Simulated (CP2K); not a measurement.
# CH4F2NSi (SMILES [CH2][Si](N)(F)F): PM6

Aim: the energy difference between two shapes of CH4F2NSi at PM6, from 2 runs. 

The results are computed with CP2K 2026.2.

2 further runs of the same task are left out: 1 that didn't finish, 1 set aside as unsound or not needed.

## (1) The molecule

CH4F2NSi has 9 atoms, charge 0, and is taken as a doublet. SMILES: `[CH2][Si](N)(F)F`. The shape is that of a PBE0-D4/def2-TZVP optimisation. This is one conformer, not always the lowest.

Bond lengths: C1–Si2 1.823 Å, Si2–N3 1.688 Å, Si2–F4 1.594 Å, Si2–F5 1.591 Å, C1–H6 1.085 Å, C1–H7 1.085 Å, N3–H8 1.006 Å, N3–H9 1.007 Å. Some angles: C1–Si2–N3 112.1°, C1–Si2–F4 106.9°, C1–Si2–F5 113.0°, N3–Si2–F4 114.7°, N3–Si2–F5 105.8°, F4–Si2–F5 104.2°, Si2–C1–H6 122.3°, Si2–C1–H7 122.4°, Si2–N3–H8 121.8°, Si2–N3–H9 121.2°.

## (2) Energy and gradient at PM6

The input, molecule.xyz:

```xyz
9

C     -0.763100     1.160900    -0.667300
Si     0.513100    -0.062600    -0.222300
N      0.040900    -1.027100     1.079700
F      0.867500    -0.865400    -1.552600
F      1.891100     0.605000     0.209000
H     -1.341000     1.694200     0.079700
H     -0.975600     1.430100    -1.696400
H     -0.863600    -1.465700     1.112900
H      0.719500    -1.515700     1.640200
```

The input, mol.inp:

```
&GLOBAL
  PROJECT mol
  RUN_TYPE ENERGY_FORCE
  PRINT_LEVEL MEDIUM
&END GLOBAL
&FORCE_EVAL
  METHOD QUICKSTEP
  &DFT
    MULTIPLICITY 2
    UNRESTRICTED_KOHN_SHAM T
    &QS
      METHOD PM6
      EPS_DEFAULT 1.0E-10
      &SE
        &COULOMB
          CUTOFF [angstrom] 50
          RC_RANGE [angstrom] 0
        &END COULOMB
        &EXCHANGE
          CUTOFF [angstrom] 50
          RC_RANGE [angstrom] 0
        &END EXCHANGE
      &END SE
    &END QS
    &POISSON
      PERIODIC NONE
      POISSON_SOLVER ANALYTIC
    &END POISSON
    &SCF
      SCF_GUESS ATOMIC
      EPS_SCF 1.0E-07
      MAX_SCF 80
      &DIAGONALIZATION
        ALGORITHM STANDARD
      &END DIAGONALIZATION
      &MIXING
        METHOD DIRECT_P_MIXING
        ALPHA 0.4
      &END MIXING
    &END SCF
    &PRINT
      &MOMENTS
        PERIODIC F
        REFERENCE COM
        MAX_MOMENT 1
      &END MOMENTS
      &MO ON
        ENERGIES T
        OCCUPATION_NUMBERS T
        NDIGITS 6
        &EACH
          QS_SCF 0
        &END EACH
        ADD_LAST NUMERIC
      &END MO
      &HIRSHFELD OFF
      &END HIRSHFELD
    &END PRINT
  &END DFT
  &SUBSYS
    &CELL
      ABC 11.2 11.2 11.3
      PERIODIC NONE
    &END CELL
    &TOPOLOGY
      COORD_FILE_NAME molecule.xyz
      COORD_FILE_FORMAT XYZ
      &CENTER_COORDINATES
      &END CENTER_COORDINATES
    &END TOPOLOGY
  &END SUBSYS
  &PRINT
    &FORCES ON
    &END FORCES
  &END PRINT
&END FORCE_EVAL
```

Command:

```bash
$ OMP_NUM_THREADS=1 cp2k.psmp -i mol.inp > mol.out 2>&1
```

Log (excerpt; [...] marks lines left out):

```text
CP2K| version string:                                       CP2K version 2026.2
[...]
 GLOBAL| Method name                                                        CP2K
[...]
 GLOBAL| Run type                                                   ENERGY_FORCE
[...]
                             - Atoms:                                          9
[...]
                             - Spherical basis functions:                     29
[...]
 Number of electrons:                                                         16
[...]
     1 P_Mix/Diag. 0.40E+00    0.0     0.37388731       -44.2674195363 -4.43E+01
[...]
    18 DIIS/Diag.  0.37E-07    0.0     0.00000006       -50.5468522903 -2.13E-14
  *** SCF run converged in    18 steps ***
  Core-core repulsion energy [eV]:                           2105.72996198023020
  Core Hamiltonian energy [eV]:                             -2298.46340559798955
  Two-electron integral energy [eV]:                        -2365.43271358899301
  Electronic energy [eV]:                                   -3481.17976239248628
  Total energy [eV]:                                        -1375.44980041225608
  Atomic reference energy [eV]:                              1367.57088271191378
  Heat of formation [kcal/mol]:                              -181.69217288777392
[...]
 SE_DIPOLE| Moment [Debye]          2.30451517       1.07865407      -1.54955129
 SE_DIPOLE| Derivative [a.u.]       0.00000000       0.00000000       0.00000000
 ENERGY| Total FORCE_EVAL ( QS ) energy [hartree]            -50.546852290309275
 FORCES| Atomic forces [hartree/bohr]
 FORCES|   Atom     x               y               z               |f|
 FORCES|      1  6.19786011E-03 -2.00196858E-03  1.80837283E-03   6.75955327E-03
 FORCES|      2  3.68367935E-03  1.11422819E-02 -9.63351619E-03   1.51830357E-02
 FORCES|      3  7.98424984E-04 -5.13325333E-03 -4.23256605E-03   6.70092438E-03
 FORCES|      4 -1.78135776E-03  2.91161370E-03  7.59229663E-03   8.32428363E-03
 FORCES|      5 -6.55617794E-03  1.96290968E-04 -5.41992192E-03   8.50867515E-03
 FORCES|      6  1.80700858E-03 -1.77199184E-03 -2.44294067E-03   3.51755515E-03
 FORCES|      7  1.08483859E-04 -7.22595117E-04  3.05326105E-03   3.13947695E-03
 FORCES|      8 -3.16588466E-03 -2.23786767E-03  3.07177766E-03   4.94638205E-03
 FORCES|      9 -1.09203652E-03 -2.38250999E-03  6.20323665E-03   6.73416978E-03
 FORCES| Sum     6.93889390E-16 -7.35522754E-16 -1.11716192E-15
 FORCES| Total atomic force                                       1.50682678E-15
[...]
```

Run time: 0.34 s. Hardware: 1 thread of Arm Neoverse V1, shared host.

## (3) The distorted shape, same level

The input, molecule.xyz:

```xyz
9

C     -0.758028     1.071681    -0.585959
Si     0.669935     0.051544    -0.125837
N     -0.050531    -1.034944     1.098921
F      0.820653    -1.061602    -1.490945
F      1.821243     0.640939     0.288193
H     -1.303876     1.634936     0.144166
H     -0.891546     1.474524    -1.647021
H     -0.764558    -1.304948     1.047661
H      0.777111    -1.548733     1.725241
```

The input, gas.inp:

```
&GLOBAL
  PROJECT gas
  RUN_TYPE ENERGY_FORCE
  PRINT_LEVEL MEDIUM
&END GLOBAL

&FORCE_EVAL
  METHOD QUICKSTEP
  &DFT
    MULTIPLICITY 2
    UKS T
    &QS
      METHOD PM6
      EPS_DEFAULT 1.0E-10
      &SE
        &COULOMB
          CUTOFF [angstrom] 50
          RC_RANGE [angstrom] 0
        &END COULOMB
        &EXCHANGE
          CUTOFF [angstrom] 50
          RC_RANGE [angstrom] 0
        &END EXCHANGE
      &END SE
    &END QS
    &POISSON
      PERIODIC NONE
      POISSON_SOLVER ANALYTIC
    &END POISSON
    &SCF
      SCF_GUESS ATOMIC
      EPS_SCF 1.0E-07
      MAX_SCF 80
      &DIAGONALIZATION
        ALGORITHM STANDARD
      &END DIAGONALIZATION
      &MIXING
        METHOD DIRECT_P_MIXING
        ALPHA 0.4
      &END MIXING
    &END SCF
    &PRINT
      &MOMENTS
        PERIODIC F
        REFERENCE COM
        MAX_MOMENT 1
      &END MOMENTS
      &MO ON
        ENERGIES T
        OCCUPATION_NUMBERS T
        NDIGITS 6
        &EACH
          QS_SCF 0
        &END EACH
        ADD_LAST NUMERIC
      &END MO
      &HIRSHFELD OFF
      &END HIRSHFELD
    &END PRINT
  &END DFT
  &SUBSYS
    &CELL
      ABC 11.1 11.2 11.4
      PERIODIC NONE
    &END CELL
    &TOPOLOGY
      COORD_FILE_NAME molecule.xyz
      COORD_FILE_FORMAT XYZ
      &CENTER_COORDINATES
      &END CENTER_COORDINATES
    &END TOPOLOGY
  &END SUBSYS
  &PRINT
    &FORCES ON
    &END FORCES
  &END PRINT
&END FORCE_EVAL
```

Command:

```bash
$ OMP_NUM_THREADS=1 cp2k.psmp -i gas.inp -o gas.out
```

Log (excerpt; [...] marks lines left out):

```text
CP2K| version string:                                       CP2K version 2026.2
[...]
 GLOBAL| Method name                                                        CP2K
[...]
 GLOBAL| Run type                                                   ENERGY_FORCE
[...]
                             - Atoms:                                          9
[...]
                             - Spherical basis functions:                     29
[...]
 Number of electrons:                                                         16
[...]
     1 P_Mix/Diag. 0.40E+00    0.0     0.38057183       -44.1086401860 -4.41E+01
[...]
    22 DIIS/Diag.  0.28E-07    0.0     0.00000006       -50.4520375591 -1.42E-14
  *** SCF run converged in    22 steps ***
  Core-core repulsion energy [eV]:                           2111.84279393391489
  Core Hamiltonian energy [eV]:                             -2296.29404914222278
  Two-electron integral energy [eV]:                        -2376.83701031504279
  Electronic energy [eV]:                                   -3484.71255429974417
  Total energy [eV]:                                        -1372.86976036582905
  Atomic reference energy [eV]:                              1367.57088271191378
  Heat of formation [kcal/mol]:                              -122.19503127497904
[...]
 ENERGY| Total FORCE_EVAL ( QS ) energy [hartree]            -50.452037559091302
 FORCES| Atomic forces [hartree/bohr]
 FORCES|   Atom     x               y               z               |f|
 FORCES|      1  2.49394723E-02  3.32646467E-02 -2.59488656E-02   4.90087504E-02
 FORCES|      2 -9.23135993E-02 -1.13787999E-01 -4.46823940E-02   1.53186245E-01
 FORCES|      3  2.47554141E-01  7.89636137E-02  1.17522876E-02   2.60108480E-01
 FORCES|      4  6.13791325E-03  5.30986857E-02  5.39040713E-02   7.59130641E-02
 FORCES|      5  4.01415476E-02  2.30545472E-02  8.63914210E-03   4.70902407E-02
 FORCES|      6 -7.22059934E-03 -3.63481314E-03  2.05185933E-03   8.34020672E-03
 FORCES|      7 -6.44745345E-04 -1.59677576E-02  2.40085165E-02   2.88408364E-02
 FORCES|      8 -1.63220181E-01 -7.43384600E-02 -1.95748638E-03   1.79362387E-01
 FORCES|      9 -5.53739492E-02  1.93475360E-02 -2.77671309E-02   6.48969564E-02
 FORCES| Sum     1.02695630E-15  8.88178420E-16 -9.43689571E-16
 FORCES| Total atomic force                                       1.65349634E-15
[...]
```

Wall time 0.36 s (1 thread of Arm Neoverse V1, shared host).

## (4) Results

At PM6:

```
                                                  quantity            value
                                 first shape: total energy     -50.54685 Eh
                                first shape: dipole moment           2.98 D
           first shape: HOMO energy (highest over α and β)        -10.01 eV
    first shape: heat of formation at this unrelaxed shape  -181.7 kcal/mol
                     first shape: largest force on an atom       0.781 eV/Å
                             distorted shape: total energy     -50.45204 Eh
                            distorted shape: dipole moment           2.44 D
       distorted shape: HOMO energy (highest over α and β)         -9.82 eV
distorted shape: heat of formation at this unrelaxed shape  -122.2 kcal/mol
                 distorted shape: largest force on an atom      13.375 eV/Å
                    energy change with the atoms displaced         2.580 eV
```

With the atoms displaced the energy rises by 2.58 eV (249 kJ/mol). The first shape isn't relaxed at this level, so the change isn't measured from a minimum. The largest force (first shape) is 0.78 eV/Å: the shape isn't a stationary point for this species at this level.
